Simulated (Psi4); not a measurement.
# SiH3Br (SiBrH3): MN15/pcseg-3 (density fitting, sweep point 4)

Aim: the vertical ionisation energy of SiH3Br (SiBrH3) at MN15/pcseg-3 (density fitting, sweep point 4), from 2 runs. 

The results are computed with Psi4 1.11.

**1. The molecule**

SiH3Br has 5 atoms, charge 0, and is taken as a singlet. SMILES: `[H][Si]([H])([H])Br`. The coordinates come from a GFN2-xTB relaxation.

Bond lengths: Si1–Br2 2.210 Å, Si1–H3 1.454 Å, Si1–H4 1.454 Å, Si1–H5 1.453 Å. Angles: Br2–Si1–H3 105.6°, Br2–Si1–H4 105.6°, Br2–Si1–H5 105.7°, H3–Si1–H4 113.0°, H3–Si1–H5 113.0°, H4–Si1–H5 113.0°.

**2. A single-point energy at MN15/pcseg-3 (density fitting, sweep point 4)**

brh3si.dat

```
memory 1600 mb

molecule m {
  0 1
  Si    -0.00315584     0.00355269    -0.39196699
  Br     0.02486880    -0.03732209     3.78478128
  H      2.63817105     0.02059801    -1.14600551
  H     -1.33773712     2.29749123    -1.09999068
  H     -1.32214688    -2.28433873    -1.14683699
  units bohr
  symmetry c1
}

set {
  basis pcseg-3
  puream true
  scf_type df
  dft_radial_points 99
  dft_spherical_points 590
}

result, w = energy('mn15', return_wfn=True)
```

Command:

```console
$ psi4 brh3si.dat brh3si.out -n 1
```

brh3si.out:

```text
[...]
  Running in c1 symmetry.
[...]
  Nuclear repulsion =  152.061548387040659
[...]
  Multiplicity = 1
[...]
  Nalpha       = 26
  Nbeta        = 26
[...]
    Number of basis functions: 231
[...]
   @DF-RKS iter   1: -2865.53156628544684   -1.35408e+00   6.90360e-03 ADIIS/DIIS
[...]
   @DF-RKS iter   7: -2865.87859144247523   -2.28750e-07   3.47484e-07 DIIS
[...]
    Orbital Energies [Eh]
    ---------------------
    Doubly Occupied:
       1A   -479.927872     2A    -65.326103     3A    -61.206577
       4A    -55.845036     5A    -55.841437     6A    -55.841436
       7A     -8.287018     8A     -6.385931     9A     -6.378246
      10A     -6.378243    11A     -5.202505    12A     -3.728637
      13A     -3.724321    14A     -3.724321    15A     -2.672825
      16A     -2.670574    17A     -2.670572    18A     -2.664434
      19A     -2.664434    20A     -0.812922    21A     -0.589995
      22A     -0.426129    23A     -0.426095    24A     -0.402866
      25A     -0.334655    26A     -0.334620
[...]
  @DF-RKS Final Energy: -2865.87859144247523
   => Energetics <=
    Nuclear Repulsion Energy =            152.0615483870406592
    One-Electron Energy =               -4287.9695248867383270
    Two-Electron Energy =                1334.8790455287510213
    DFT Exchange-Correlation Energy =     -64.8496604715282672
    Empirical Dispersion Energy =           0.0000000000000000
    VV10 Nonlocal Energy =                  0.0000000000000000
    Total Energy =                      -2865.8785914424752264
[...]
 Multipole Moments:
 ------------------------------------------------------------------------------------
     Multipole            Electronic (a.u.)      Nuclear  (a.u.)        Total (a.u.)
 ------------------------------------------------------------------------------------
 L = 1.  Multiply by 2.5417464519 to convert [e a0] to [Debye]
 Dipole X            :          0.0671415           -0.0718287           -0.0046871
 Dipole Y            :         -0.1015732            0.1075018            0.0059286
 Dipole Z            :         10.2789305          -10.9102759           -0.6313454
 Magnitude           :                                                    0.6313906
[...]
```

It took 62 s on 1 thread of Intel Xeon Platinum 8259CL at 2.50GHz (Skylake/Cascade Lake), shared host; peak memory 1.4 GiB.

**3. The doublet cation, same level**

calc.inp

```
memory 1600 MB

molecule {
  1 2
  Si    -0.00315584     0.00355269    -0.39196699
  Br     0.02486880    -0.03732209     3.78478128
  H      2.63817105     0.02059801    -1.14600551
  H     -1.33773712     2.29749123    -1.09999068
  H     -1.32214688    -2.28433873    -1.14683699
  units bohr
  symmetry c1
}

set {
  basis                pcseg-3
  reference            uks
  puream               true
  scf_type             df
  dft_radial_points    99
  dft_spherical_points 590
  maxiter              150
}

E, wfn = energy("mn15", return_wfn=True)
```

Command:

```console
$ psi4 -n 1 calc.inp calc.out
```

calc.out:

```text
[...]
  Running in c1 symmetry.
[...]
  Nuclear repulsion =  152.061548387040659
[...]
  Multiplicity = 2
[...]
  Nalpha       = 26
  Nbeta        = 25
[...]
    Number of basis functions: 231
[...]
   @DF-UKS iter   1: -2865.23499828421745   -1.05751e+00   6.35035e-03 ADIIS/DIIS
[...]
   @DF-UKS iter   9: -2865.48162893730841   -2.73054e-07   5.21058e-07 DIIS
[...]
   @S^2 Observed:                7.547352996E-01
[...]
    Orbital Energies [Eh]
    ---------------------
    Alpha Occupied:
       1A   -480.260502     2A    -65.548926     3A    -61.538361
       4A    -56.177905     5A    -56.173114     6A    -56.169565
       7A     -8.615955     8A     -6.720922     9A     -6.708128
      10A     -6.700520    11A     -5.427112    12A     -3.954735
      13A     -3.948446    14A     -3.947132    15A     -3.006358
      16A     -3.004564    17A     -2.998485    18A     -2.989444
      19A     -2.988827    20A     -1.129282    21A     -0.823603
      22A     -0.691822    23A     -0.675309    24A     -0.661121
      25A     -0.620373    26A     -0.598472
    Alpha Virtual:
[...]
  @DF-UKS Final Energy: -2865.48162893730841
   => Energetics <=
    Nuclear Repulsion Energy =            152.0615483870406592
    One-Electron Energy =               -4272.8703224990294984
    Two-Electron Energy =                1319.9939688106305766
    DFT Exchange-Correlation Energy =     -64.6668236359499815
    Empirical Dispersion Energy =           0.0000000000000000
    VV10 Nonlocal Energy =                  0.0000000000000000
    Total Energy =                      -2865.4816289373084146
[...]
 Multipole Moments:
 ------------------------------------------------------------------------------------
     Multipole            Electronic (a.u.)      Nuclear  (a.u.)        Total (a.u.)
 ------------------------------------------------------------------------------------
 L = 1.  Multiply by 2.5417464519 to convert [e a0] to [Debye]
 Dipole X            :          0.1422164           -0.0718287            0.0703877
 Dipole Y            :         -0.0592023            0.1075018            0.0482995
 Dipole Z            :          9.9099199          -10.9102759           -1.0003560
 Magnitude           :                                                    1.0039917
[...]
```

Run time: 1.9 min. Hardware: 1 thread of Intel Xeon Platinum 8259CL at 2.50GHz (Skylake/Cascade Lake), shared host; peak memory 1.4 GiB.

**4. Outcome**

Level: MN15/pcseg-3 (density fitting, sweep point 4).

| quantity | value |
| --- | --- |
| singlet SiH3Br: total energy | -2865.87859 Eh |
| singlet SiH3Br: dipole moment | 1.60 D |
| singlet SiH3Br: HOMO energy | -9.11 eV |
| singlet SiH3Br: LUMO energy | 0.04 eV |
| singlet SiH3Br: HOMO–LUMO gap | 9.15 eV |
| doublet cation: total energy | -2865.48163 Eh |
| doublet cation: HOMO energy (highest over α and β) | -16.04 eV |
| doublet cation: LUMO energy (lowest over α and β) | -12.45 eV |
| doublet cation: ⟨S²⟩ | 0.755 |
| vertical ionisation energy (to the doublet cation) | 10.802 eV |

Removing an electron at fixed nuclei costs 10.80 eV (249 kcal/mol). −ε(HOMO) before ionisation, 9.11 eV, is 1.70 eV below this ionisation energy.
